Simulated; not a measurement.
# ThCuSi (BaPtSb type): from the first guess to the electronic structure, part 2 of 3

Aim: bring ThCuSi (BaPtSb type) to zero pressure, then compute its bands, density of states and charges. The cell was built by placing the elements on the sites of a structure type; the runs don't test whether it is the stable form.

DFT LDA, scalar-relativistic, plane waves, PAW. Earlier steps stand in the parts before.

## Step 4: Volume 20.628 Å³/atom, shape and atoms relaxed (LDA, 6×6×4 mesh)

Input file input.yaml:

```yaml
crystal:
  lattice:
    - [4.1163092878, 0.0, 0.0]
    - [-2.0581546439, 3.5648284131, 0.0]
    - [0.0, 0.0, 4.2172440108]
  atoms:
    - { symbol: Th, position: [0.0, 0.0, 0.0] }
    - { symbol: Cu, position: [0.6666666667, 0.3333333333, 0.5] }
    - { symbol: Si, position: [0.3333333333, 0.6666666667, 0.5] }
basis:
  ecutwfc: 420
  ecutrho_ratio: 4
kpoints:
  mp_grid: { grid: [6, 6, 4] }
hamiltonian:
  xc: lda
scf:
  occupations: { method: gaussian, width: 0.05 }
output:
  forces: true
  stress: true
  eigenvalues: true
relax:
  f_tol: 0.04
  max_steps: 40
  cell: { stress_tol: 0.4, fix: [volume] }
```

The log of the run:

```text
Warning: RAYON_NUM_THREADS=4 ignored (pool sized by the plan → 4); use --threads N
Engine: dft, aarch64-unknown-linux-gnu
Pseudopotentials: kind: paw
Pseudopotential: Th, paw, valence charge 12, recommended cutoff 420 eV (normal), Th.paw
Pseudopotential: Cu, paw, valence charge 19, recommended cutoff 420 eV (normal), Cu.paw
Pseudopotential: Si, paw, valence charge 4, recommended cutoff 420 eV (normal), Si.paw
Functional definition: SPW92
  exchange = slater_x
  correlation = pw_c
Crystal: 3 atoms, lattice volume = 61.884 Å³
Basis set: ecut = 420 eV, 1191 PW (Γ)
Bands: 22, of which v1, the nominal top of the filled ones, is band 18 counted from 1 (17 counted from 0)
Symmetry: 12 space group operations
Space group: P-6m2 (ITA 187), of the structure as read, at distance tolerance 4.0e-5 Å
k-points: 21 of 144 (time reversal used)
Non-local potential: Th, projectors of the file, l = 0: 3, l = 1: 2, l = 2: 2, l = 3: 3
Non-local potential: Cu, projectors of the file, l = 0: 3, l = 1: 2, l = 2: 3, l = 3: 1
Non-local potential: Si, projectors of the file, l = 0: 2, l = 1: 2, l = 2: 2
PAW form: soft (Blöchl's): semilocal exchange-correlation on the pseudo side does not see the compensation charge
PAW frozen core: Th, regenerated for the run's functional, and the local potential with it (the file was generated under x = pbe(κ = 0.804, μ = 0.2195149727645171), c = pbe(β = 0.06672455060314922))
PAW frozen core: Cu, regenerated for the run's functional, and the local potential with it (the file was generated under x = pbe(κ = 0.804, μ = 0.2195149727645171), c = pbe(β = 0.06672455060314922))
PAW frozen core: Si, regenerated for the run's functional, and the local potential with it (the file was generated under x = pbe(κ = 0.804, μ = 0.2195149727645171), c = pbe(β = 0.06672455060314922))
PAW one-centre angular grid: Th, 590 points (default); XC on 64 Gauss nodes
PAW one-centre angular grid: Cu, 590 points (default); XC on 64 Gauss nodes
PAW one-centre angular grid: Si, 110 points (default); XC on 64 Gauss nodes
Initial density: superposition of atomic densities (neutral atoms: chi_scale 0, normalization atom), corrected by the library's trained network
Initial wavefunctions: pseudopotential atomic-orbital guess
Functional: x = slater, c = lda
SCF iter   1: F=—  HF=-20038.584765 eV  |F-HF|=—  |Δ(HF+E_count)|=         —  Δρ=8.74e-3  dr2=2.02e-2  ethr=1.77e-3  ⟨swp⟩=5.4  Hψ=1853  notcnv=0
preconditioner: auto → Resta (q_TF=auto, 2.481 Å⁻¹)  ε∞=9.1  [insulator: Δε(μ)=0.078 eV  Ē_g=8.306 eV  σ=0.050 eV  W_gap=0.63  n_scr=20 (ndim 8)  ℏωp=23.6 eV  f_vac=0.000  D(μ)=3.71/eV (n_scr^D=28)  ε∞_Penn≈9.1]
SCF iter   2: F=—  HF=-20038.587633 eV  |F-HF|=—  |Δ(HF+E_count)|=   2.87e-3  Δρ=8.93e-3  dr2=4.25e-2  ethr=5.78e-5  ⟨swp⟩=2.1  Hψ=1087  notcnv=0  defer=7
SCF iter   3: F=—  HF=-20038.580515 eV  |F-HF|=—  |Δ(HF+E_count)|=   7.12e-3  Δρ=2.70e-3  dr2=2.26e-3  ethr=5.78e-5  ⟨swp⟩=2.0  Hψ=708  notcnv=0  defer=7
SCF iter   4: F=—  HF=-20038.579871 eV  |F-HF|=—  |Δ(HF+E_count)|=   6.44e-4  Δρ=6.07e-4  dr2=1.35e-4  ethr=6.47e-6  ⟨swp⟩=2.0  Hψ=740  notcnv=0  defer=7
SCF iter   5: F=—  HF=-20038.579859 eV  |F-HF|=—  |Δ(HF+E_count)|=   1.17e-5  Δρ=1.80e-4  dr2=1.25e-5  ethr=3.86e-7  ⟨swp⟩=1.9  Hψ=548  notcnv=0  defer=7
SCF iter   6: F=—  HF=-20038.579860 eV  |F-HF|=—  |Δ(HF+E_count)|=   7.67e-7  Δρ=4.92e-5  dr2=1.05e-6  ethr=3.56e-8  ⟨swp⟩=2.0  Hψ=601  notcnv=0  defer=7
SCF iter   7: F=-20038.579860 eV  HF=-20038.579860 eV  |F-HF|=2.82e-8  |Δ(HF+E_count)|=   6.08e-8  Δρ=6.08e-6  dr2=1.91e-8  ethr=2.86e-10  ⟨swp⟩=4.9  Hψ=1945  notcnv=0
SCF 1 converged in 7 iterations: F = -20038.579860 eV  dr2 = 1.91e-8
relax step   1: F+E_penalty+E_count = -20038.57985977 eV  Δ(F+E_penalty+E_count) = +0.000e0 eV  max|allowed force component| = 1.280e-16 eV/Å  Δτ_max = 0.0000 Å  P = -7.871 GPa  Ω = 61.884 Å³  fix = [volume]  reactions: volume -7.871 GPa  (7 SCF iters, dr2 threshold 1.00e-7 eV, accepted)
Initial density: handed on by an earlier stage of this run
Initial wavefunctions: pseudopotential atomic-orbital guess (no wavefunctions were taken with the density)
iter 1 solved again at ethr=2.16e-7 eV; its pass at ethr=3.10e-3 eV (dr2=7.56e-5 eV) is discarded
SCF iter   1: F=—  HF=-20038.579862 eV  |F-HF|=—  |Δ(HF+E_count)|=         —  Δρ=6.10e-6  dr2=2.07e-8  ethr=2.16e-7  ⟨swp⟩=3.0  Hψ=3201  notcnv=0
eigensolver tolerance schedule: the retry pair's looser diagonalisation over-reported the residual by 3645.91 of it (diagonalisation noise at 0.34 of the residual, at the tolerance the schedule requests for it); recorded, not acted on — ethr = c·dr2/N_el stays at c = 1.0e-1
preconditioner: auto → Resta (q_TF=auto, 2.481 Å⁻¹)  ε∞=9.0  [insulator: Δε(μ)=0.080 eV  Ē_g=8.340 eV  σ=0.050 eV  W_gap=0.63  n_scr=20 (ndim 8)  ℏωp=23.6 eV  f_vac=0.000  D(μ)=3.70/eV (n_scr^D=28)  ε∞_Penn≈9.0]
SCF iter   2: F=—  HF=-20038.579860 eV  |F-HF|=—  |Δ(HF+E_count)|=   2.23e-6  Δρ=1.42e-5  dr2=9.08e-8  ethr=5.92e-11  ⟨swp⟩=3.0  Hψ=1057  notcnv=0
SCF iter   3: F=—  HF=-20038.579860 eV  |F-HF|=—  |Δ(HF+E_count)|=   1.04e-8  Δρ=2.99e-6  dr2=4.58e-9  ethr=5.92e-11  ⟨swp⟩=2.0  Hψ=826  notcnv=0
SCF iter   4: F=-20038.579860 eV  HF=-20038.579860 eV  |F-HF|=1.60e-10  |Δ(HF+E_count)|=   1.88e-9  Δρ=9.61e-7  dr2=5.80e-10  ethr=5.49e-12  ⟨swp⟩=3.1  Hψ=1784  notcnv=0
SCF 2 converged in 4 iterations: F = -20038.579860 eV  dr2 = 5.80e-10
relax step   2: F+E_penalty+E_count = -20038.57985979 eV  Δ(F+E_penalty+E_count) = -1.886e-8 eV  max|allowed force component| = 8.018e-17 eV/Å  Δτ_max = 0.0000 Å  P = -7.871 GPa  Ω = 61.884 Å³  fix = [volume]  reactions: volume -7.871 GPa  stress off target by 2.50e-1 GPa on what of the cell is left free  SCF on the basis re-selected at this cell (its energy is not comparable with the rows above)  (4 SCF iters)
basis re-selected at this cell: Δ(F+E_penalty+E_count) = -1.886e-8 eV, ΔP = -0.000 GPa vs the last step (what re-selecting the basis moved, of the pressure what is left beyond the Pulay correction that the steps carried, after the strain that the cell walked since its last selection, with what the two solves' SCF thresholds leave and, on support functions, any second-order correction that the steps lacked; it is no measure of the basis error at this ecutwfc). This SCF's stress stands 2.50e-1 GPa from its target on what of the cell is left free (relax.cell.stress_tol is 4.00e-1 GPa) and its largest allowed force component is 8.02e-17 eV/Å (relax.f_tol is 4.00e-2 eV/Å): within both
SCF converged after 4 iterations
Free energy (F): -20038.579860 eV
Harris-Foulkes:  -20038.579860 eV  (|F-HF|=1.60e-10)
Internal energy: -20038.575233 eV  (E = F + TS)
E sigma→0 (E₀):  -20038.577547 eV
Entropy (-TS):   -0.004626 eV (-1.542 meV/atom)
Fermi energy:    13.084823 eV
--- Per-component energies (eV) ---
  E_band       = -433.700549
  E_kinetic    = 564.494264
  E_local      = -5998.955478  (includes V_loc(G=0)·N_el)
  E_nonlocal   = 574.204594
  E_hartree    = 2631.635450
  E_xc         = -531.475973
  E_vxc        = -343.194041  (∫ρ·V_xc dr)
  E_paw        = -13763.288169  (= ΣΔE_a)
  E_vpaw       = -493.520070  (= ΣTr[D̂ρ^β])
  E_aug_tail   = 0.000194  (compensation charges beyond the density's cutoff)
  E_ewald      = -3515.964985
  E_core_change = 0.774870  (= ΣΔE_core)
  E_smearing   = -0.004626  (= −TS)
  E_closure    = 0.000000  (closes the sum)
  Σ components = -20038.579860   (vs F -20038.579860, Δ=0.00e0)
--- Forces (eV/Å), atoms counted from 1 ---
  atom   1  Th     0.00000000    -0.00000000     0.00000000
  atom   2  Cu     0.00000000     0.00000000     0.00000000
  atom   3  Si     0.00000000    -0.00000000     0.00000000
  max |Σ_I F_I| component: 3.70e-17 eV/Å
--- Stress (GPa, compression-positive) ---
       -7.745545       0.000000       0.000000
        0.000000      -7.745545       0.000000
        0.000000       0.000000      -8.120836
  P = ⅓ Tr σ = -7.8706 GPa (-78.706 kbar)
--- Band table (eV; the first three rows and the last of 21) ---
  k-point 0: bands = ["-99.2042", "-57.0258", "-57.0258", "-56.9556", "-26.5025", "-4.2418", "-4.0139", "-4.0139", "3.7525", "9.0826", "9.0826", "9.3045", "9.7591", "9.7591", "12.5001", "12.6124", "12.6124", "12.7771", "13.9296", "14.9344", "14.9344", "15.1897"]
  k-point 1: bands = ["-99.2042", "-57.0258", "-57.0258", "-56.9556", "-26.4974", "-4.4898", "-3.9951", "-3.9951", "4.5158", "9.0095", "9.0095", "9.2983", "9.7376", "9.7376", "10.8280", "12.9499", "12.9499", "13.7268", "14.1247", "14.6259", "14.6259", "15.0659"]
  k-point 2: bands = ["-99.2042", "-57.0258", "-57.0258", "-56.9556", "-26.4923", "-4.7156", "-3.9761", "-3.9761", "5.5290", "8.6933", "8.9509", "8.9509", "9.6898", "9.6898", "10.0552", "13.4792", "13.4792", "14.1581", "14.3679", "14.3679", "14.6594", "14.6594"]
  k-point 20: bands = ["-99.2042", "-57.0259", "-57.0259", "-56.9556", "-26.4649", "-4.4866", "-4.3971", "-4.3685", "5.5865", "8.0350", "9.6354", "9.6377", "9.6712", "9.9908", "10.0204", "11.7702", "11.8633", "13.1635", "14.7476", "15.0764", "15.2310", "15.4104"]
--- Relaxed structure (1 steps of the walk, 1 accepted, 1 SCFs on fresh bases) ---
  F+E_penalty+E_count = -20038.57985979 eV   max|allowed force component| = 8.018e-17 eV/Å   (the final SCF, on the basis selected at the relaxed cell)
  cell:  # Å, volume = 61.8836 Å³
    - [4.116309287818112, 0.0, 0.0]
    - [-2.058154643909056, 3.5648284130843146, 0.0]
    - [0.0, 0.0, 4.2172440108]
  atoms:
    - { symbol: Th, position: [0.0, 0.0, 0.0] }
    - { symbol: Cu, position: [0.6666666666666666, 0.3333333333333333, 0.49999999999999994] }
    - { symbol: Si, position: [0.3333333333333333, 0.6666666666666666, 0.49999999999999994] }
```

Run time: 3.4 s. Hardware: 4 threads of an Arm CPU, shared host; peak memory 0.4 GiB.

The steps of the relaxation:

| step | energy from step 1 (meV/atom) | largest force component (eV/Å) | pressure (GPa) | volume (Å³/atom) |
| --- | --- | --- | --- | --- |
| 1 | 0.0 | 0.000 | -7.87 | 20.628 |
| 2 | 0.0 | 0.000 | -7.87 | 20.628 |

Step 1 is the start. Step 2 repeats the geometry before it on a plane-wave basis chosen anew for the final cell, which leaves the energy as it was. The run keeps the 12 symmetry operations that it found, so it can't reach a distortion that breaks them.

Read off: volume 20.628 Å³/atom, pressure -7.87 GPa, no gap.

## Step 5: Next volume: 19.596 Å³/atom, shape and atoms relaxed (LDA, 6×6×4 mesh)

input.yaml, as its differences from that of step 4:

```diff
@@ -2,5 +2,5 @@
   lattice:
-    - [4.1163092878, 0.0, 0.0]
-    - [-2.0581546439, 3.5648284131, 0.0]
-    - [0.0, 0.0, 4.2172440108]
+    - [4.046527853, 0.0, 0.0]
+    - [-2.0232639265, 3.5043959178, 0.0]
+    - [0.0, 0.0, 4.1457514874]
   atoms:
```

The log of the run:

```text
Warning: RAYON_NUM_THREADS=4 ignored (pool sized by the plan → 4); use --threads N
Engine: dft, aarch64-unknown-linux-gnu
Pseudopotentials: kind: paw
Pseudopotential: Th, paw, valence charge 12, recommended cutoff 420 eV (normal), Th.paw
Pseudopotential: Cu, paw, valence charge 19, recommended cutoff 420 eV (normal), Cu.paw
Pseudopotential: Si, paw, valence charge 4, recommended cutoff 420 eV (normal), Si.paw
Functional definition: SPW92
  exchange = slater_x
  correlation = pw_c
Crystal: 3 atoms, lattice volume = 58.789 Å³
Basis set: ecut = 420 eV, 1153 PW (Γ)
Bands: 22, of which v1, the nominal top of the filled ones, is band 18 counted from 1 (17 counted from 0)
Symmetry: 12 space group operations
Space group: P-6m2 (ITA 187), of the structure as read, at distance tolerance 3.9e-5 Å
k-points: 21 of 144 (time reversal used)
Non-local potential: Th, projectors of the file, l = 0: 3, l = 1: 2, l = 2: 2, l = 3: 3
Non-local potential: Cu, projectors of the file, l = 0: 3, l = 1: 2, l = 2: 3, l = 3: 1
Non-local potential: Si, projectors of the file, l = 0: 2, l = 1: 2, l = 2: 2
PAW form: soft (Blöchl's): semilocal exchange-correlation on the pseudo side does not see the compensation charge
PAW frozen core: Th, regenerated for the run's functional, and the local potential with it (the file was generated under x = pbe(κ = 0.804, μ = 0.2195149727645171), c = pbe(β = 0.06672455060314922))
PAW frozen core: Cu, regenerated for the run's functional, and the local potential with it (the file was generated under x = pbe(κ = 0.804, μ = 0.2195149727645171), c = pbe(β = 0.06672455060314922))
PAW frozen core: Si, regenerated for the run's functional, and the local potential with it (the file was generated under x = pbe(κ = 0.804, μ = 0.2195149727645171), c = pbe(β = 0.06672455060314922))
PAW one-centre angular grid: Th, 590 points (default); XC on 64 Gauss nodes
PAW one-centre angular grid: Cu, 590 points (default); XC on 64 Gauss nodes
PAW one-centre angular grid: Si, 110 points (default); XC on 64 Gauss nodes
Initial density: superposition of atomic densities (neutral atoms: chi_scale 0, normalization atom), corrected by the library's trained network
Initial wavefunctions: pseudopotential atomic-orbital guess
Functional: x = slater, c = lda
SCF iter   1: F=—  HF=-20038.685193 eV  |F-HF|=—  |Δ(HF+E_count)|=         —  Δρ=9.28e-3  dr2=2.21e-2  ethr=1.77e-3  ⟨swp⟩=5.4  Hψ=1857  notcnv=0
preconditioner: auto → Resta (q_TF=auto, 2.502 Å⁻¹)  ε∞=9.2  [insulator: Δε(μ)=0.077 eV  Ē_g=8.475 eV  σ=0.050 eV  W_gap=0.63  n_scr=20 (ndim 8)  ℏωp=24.2 eV  f_vac=0.000  D(μ)=4.06/eV (n_scr^D=52)  ε∞_Penn≈9.2]
SCF iter   2: F=—  HF=-20038.687815 eV  |F-HF|=—  |Δ(HF+E_count)|=   2.62e-3  Δρ=9.36e-3  dr2=4.37e-2  ethr=6.31e-5  ⟨swp⟩=2.1  Hψ=1088  notcnv=0  defer=6
SCF iter   3: F=—  HF=-20038.680297 eV  |F-HF|=—  |Δ(HF+E_count)|=   7.52e-3  Δρ=2.75e-3  dr2=2.30e-3  ethr=6.31e-5  ⟨swp⟩=2.0  Hψ=711  notcnv=0  defer=6
SCF iter   4: F=—  HF=-20038.679575 eV  |F-HF|=—  |Δ(HF+E_count)|=   7.22e-4  Δρ=5.14e-4  dr2=8.85e-5  ethr=6.58e-6  ⟨swp⟩=2.0  Hψ=742  notcnv=0  defer=6
SCF iter   5: F=—  HF=-20038.679579 eV  |F-HF|=—  |Δ(HF+E_count)|=   3.76e-6  Δρ=1.82e-4  dr2=1.22e-5  ethr=2.53e-7  ⟨swp⟩=1.5  Hψ=536  notcnv=0  defer=6
SCF iter   6: F=—  HF=-20038.679577 eV  |F-HF|=—  |Δ(HF+E_count)|=   1.92e-6  Δρ=4.41e-5  dr2=8.22e-7  ethr=3.47e-8  ⟨swp⟩=2.0  Hψ=600  notcnv=0  defer=6
SCF iter   7: F=-20038.679577 eV  HF=-20038.679577 eV  |F-HF|=8.29e-8  |Δ(HF+E_count)|=   4.40e-8  Δρ=1.16e-5  dr2=5.95e-8  ethr=2.86e-10  ⟨swp⟩=4.8  Hψ=1895  notcnv=0
SCF 1 converged in 7 iterations: F = -20038.679577 eV  dr2 = 5.95e-8
relax step   1: F+E_penalty+E_count = -20038.67957693 eV  Δ(F+E_penalty+E_count) = +0.000e0 eV  max|allowed force component| = 9.406e-17 eV/Å  Δτ_max = 0.0000 Å  P = -2.192 GPa  Ω = 58.789 Å³  fix = [volume]  reactions: volume -2.192 GPa  (7 SCF iters, dr2 threshold 1.00e-7 eV, accepted)
[... 10 lines left out ...]
relax step   2: F+E_penalty+E_count = -20038.68087356 eV  Δ(F+E_penalty+E_count) = -1.297e-3 eV  max|allowed force component| = 1.049e-16 eV/Å  Δτ_max = 0.0000 Å  P = -2.306 GPa  Ω = 58.789 Å³  energy of the carried Pulay correction = -4.988e-6 eV  fix = [volume]  reactions: volume -2.306 GPa  (5 SCF iters, dr2 threshold 3.00e-7 eV, accepted)
[... 9 lines left out ...]
relax step   3: F+E_penalty+E_count = -20038.68087394 eV  Δ(F+E_penalty+E_count) = -3.821e-7 eV  max|allowed force component| = 8.404e-17 eV/Å  Δτ_max = 0.0000 Å  P = -2.305 GPa  Ω = 58.789 Å³  fix = [volume]  reactions: volume -2.305 GPa  stress off target by 4.55e-2 GPa on what of the cell is left free  SCF on the basis re-selected at this cell (its energy is not comparable with the rows above)  (5 SCF iters)
basis re-selected at this cell: Δ(F+E_penalty+E_count) = -3.821e-7 eV, ΔP = +0.001 GPa vs the last step (what re-selecting the basis moved, of the pressure what is left beyond the Pulay correction that the steps carried, after the strain that the cell walked since its last selection, with what the two solves' SCF thresholds leave and, on support functions, any second-order correction that the steps lacked; it is no measure of the basis error at this ecutwfc). This SCF's stress stands 4.55e-2 GPa from its target on what of the cell is left free (relax.cell.stress_tol is 4.00e-1 GPa) and its largest allowed force component is 8.40e-17 eV/Å (relax.f_tol is 4.00e-2 eV/Å): within both
SCF converged after 5 iterations
Free energy (F): -20038.680874 eV
Harris-Foulkes:  -20038.680874 eV  (|F-HF|=3.64e-11)
Internal energy: -20038.674875 eV  (E = F + TS)
E sigma→0 (E₀):  -20038.677874 eV
Entropy (-TS):   -0.005999 eV (-2.000 meV/atom)
Fermi energy:    13.931497 eV
--- Per-component energies (eV) ---
  E_band       = -407.205556
  E_kinetic    = 567.927188
  E_local      = -5904.363730  (includes V_loc(G=0)·N_el)
  E_nonlocal   = 574.127089
  E_hartree    = 2596.412247
  E_xc         = -533.201086
  E_vxc        = -345.414334  (∫ρ·V_xc dr)
  E_paw        = -13762.752151  (= ΣΔE_a)
  E_vpaw       = -492.307237  (= ΣTr[D̂ρ^β])
  E_aug_tail   = 0.000227  (compensation charges beyond the density's cutoff)
  E_ewald      = -3577.599529
  E_core_change = 0.774870  (= ΣΔE_core)
  E_smearing   = -0.005999  (= −TS)
  E_closure    = 0.000000  (closes the sum)
  Σ components = -20038.680874   (vs F -20038.680874, Δ=0.00e0)
--- Forces (eV/Å), atoms counted from 1 ---
  atom   1  Th    -0.00000000    -0.00000000     0.00000000
  atom   2  Cu    -0.00000000     0.00000000     0.00000000
  atom   3  Si     0.00000000    -0.00000000     0.00000000
  max |Σ_I F_I| component: 3.01e-17 eV/Å
--- Stress (GPa, compression-positive) ---
       -2.282480       0.000000       0.000000
        0.000000      -2.282480       0.000000
        0.000000       0.000000      -2.350728
  P = ⅓ Tr σ = -2.3052 GPa (-23.052 kbar)
--- Band table (eV; the first three rows and the last of 21) ---
  k-point 0: bands = ["-98.5326", "-56.3566", "-56.3566", "-56.2781", "-25.4762", "-3.2592", "-3.0106", "-3.0106", "4.3559", "9.7061", "9.7061", "9.9273", "10.4096", "10.4096", "13.2560", "13.3505", "13.3505", "13.6785", "14.8214", "15.8722", "15.8722", "16.1691"]
  k-point 1: bands = ["-98.5326", "-56.3566", "-56.3566", "-56.2782", "-25.4689", "-3.5803", "-2.9857", "-2.9857", "5.2238", "9.6201", "9.6201", "9.9593", "10.3871", "10.3871", "11.6395", "13.7071", "13.7071", "14.5567", "15.0019", "15.4866", "15.4866", "16.0197"]
  k-point 2: bands = ["-98.5326", "-56.3565", "-56.3565", "-56.2782", "-25.4616", "-3.8655", "-2.9606", "-2.9606", "6.3751", "9.3948", "9.5516", "9.5516", "10.3324", "10.3324", "10.7469", "14.2785", "14.2785", "15.0149", "15.1762", "15.1762", "15.5415", "15.5415"]
  k-point 20: bands = ["-98.5326", "-56.3566", "-56.3566", "-56.2782", "-25.4275", "-3.5808", "-3.4584", "-3.4208", "6.2406", "8.6344", "10.2864", "10.2905", "10.3655", "10.6748", "10.6871", "12.6613", "12.6935", "14.0149", "15.6929", "16.0180", "16.2078", "16.4080"]
--- Relaxed structure (2 steps of the walk, 2 accepted, 1 SCFs on fresh bases) ---
  F+E_penalty+E_count = -20038.68087394 eV   max|allowed force component| = 8.404e-17 eV/Å   (the final SCF, on the basis selected at the relaxed cell)
  cell:  # Å, volume = 58.7894 Å³
    - [4.058113330851247, 0.0, 0.0]
    - [-2.0290566654256237, 3.5144292359534646, 0.0]
    - [0.0, 0.0, 4.122113926202279]
  atoms:
    - { symbol: Th, position: [3.418405802715335e-35, 3.6638362969577515e-35, 0.0] }
    - { symbol: Cu, position: [0.6666666666666666, 0.3333333333333333, 0.49999999999999994] }
    - { symbol: Si, position: [0.3333333333333333, 0.6666666666666666, 0.49999999999999994] }
```

Run time: 4.9 s. Hardware: 4 threads of an Arm CPU, shared host; peak memory 0.4 GiB.

The steps of the relaxation:

| step | energy from step 1 (meV/atom) | largest force component (eV/Å) | pressure (GPa) | volume (Å³/atom) |
| --- | --- | --- | --- | --- |
| 1 | 0.0 | 0.000 | -2.19 | 19.596 |
| 2 | -0.4 | 0.000 | -2.31 | 19.596 |
| 3 | -0.4 | 0.000 | -2.31 | 19.596 |

Step 1 is the start. Step 3 repeats the geometry before it on a plane-wave basis chosen anew for the final cell, which leaves the energy as it was. The run keeps the 12 symmetry operations that it found, so it can't reach a distortion that breaks them.

Read off: volume 19.596 Å³/atom, pressure -2.31 GPa, metallic.

## Step 6: Next volume: 19.243 Å³/atom, shape and atoms relaxed (LDA, 6×6×4 mesh)

input.yaml, as its differences from that of step 5:

```diff
@@ -2,5 +2,5 @@
   lattice:
-    - [4.046527853, 0.0, 0.0]
-    - [-2.0232639265, 3.5043959178, 0.0]
-    - [0.0, 0.0, 4.1457514874]
+    - [4.0335609532, 0.0, 0.0]
+    - [-2.0167804766, 3.4931662532, 0.0]
+    - [0.0, 0.0, 4.0971743324]
   atoms:
@@ -23,4 +23,4 @@
 relax:
-  f_tol: 0.04
+  f_tol: 0.01
   max_steps: 40
-  cell: { stress_tol: 0.4, fix: [volume] }
+  cell: { stress_tol: 0.1, fix: [volume] }
```

The log of the run, shortened:

```text
Warning: RAYON_NUM_THREADS=4 ignored (pool sized by the plan → 4); use --threads N
[...]
Pseudopotentials: kind: paw
Pseudopotential: Th, paw, valence charge 12, recommended cutoff 420 eV (normal), Th.paw
Pseudopotential: Cu, paw, valence charge 19, recommended cutoff 420 eV (normal), Cu.paw
Pseudopotential: Si, paw, valence charge 4, recommended cutoff 420 eV (normal), Si.paw
Functional definition: SPW92
[...]
Crystal: 3 atoms, lattice volume = 57.729 Å³
[...]
  cell:  # Å, volume = 57.7288 Å³
    - [4.038328262912772, 5.286531251132368e-19, 3.3500175712361245e-35]
    - [-2.019164131456386, 3.497294864503144, 1.2261915341966662e-35]
    - [3.4028507726001813e-35, 3.4028507726001813e-35, 4.087506485473689]
  atoms:
    - { symbol: Th, position: [-8.532451245401385e-35, -8.576434121521397e-35, -1.2868893973670072e-85] }
    - { symbol: Cu, position: [0.6666666666666666, 0.3333333333333333, 0.49999999999999994] }
    - { symbol: Si, position: [0.3333333333333333, 0.6666666666666666, 0.49999999999999994] }
```

Run time: 5 s. Hardware: 4 threads of an Arm CPU, shared host; peak memory 0.4 GiB.

Step by step:

| step | energy from step 1 (meV/atom) | largest force component (eV/Å) | pressure (GPa) | volume (Å³/atom) |
| --- | --- | --- | --- | --- |
| 1 | 0.0 | 0.000 | -0.01 | 19.243 |
| 2 | -0.1 | 0.000 | -0.07 | 19.243 |
| 3 | -0.1 | 0.000 | -0.07 | 19.243 |

Step 1 is the start. Step 3 repeats the geometry before it on a plane-wave basis chosen anew for the final cell, which leaves the energy as it was.

Read off: volume 19.243 Å³/atom, pressure -0.07 GPa, metallic.

[end of part 2 of 3]
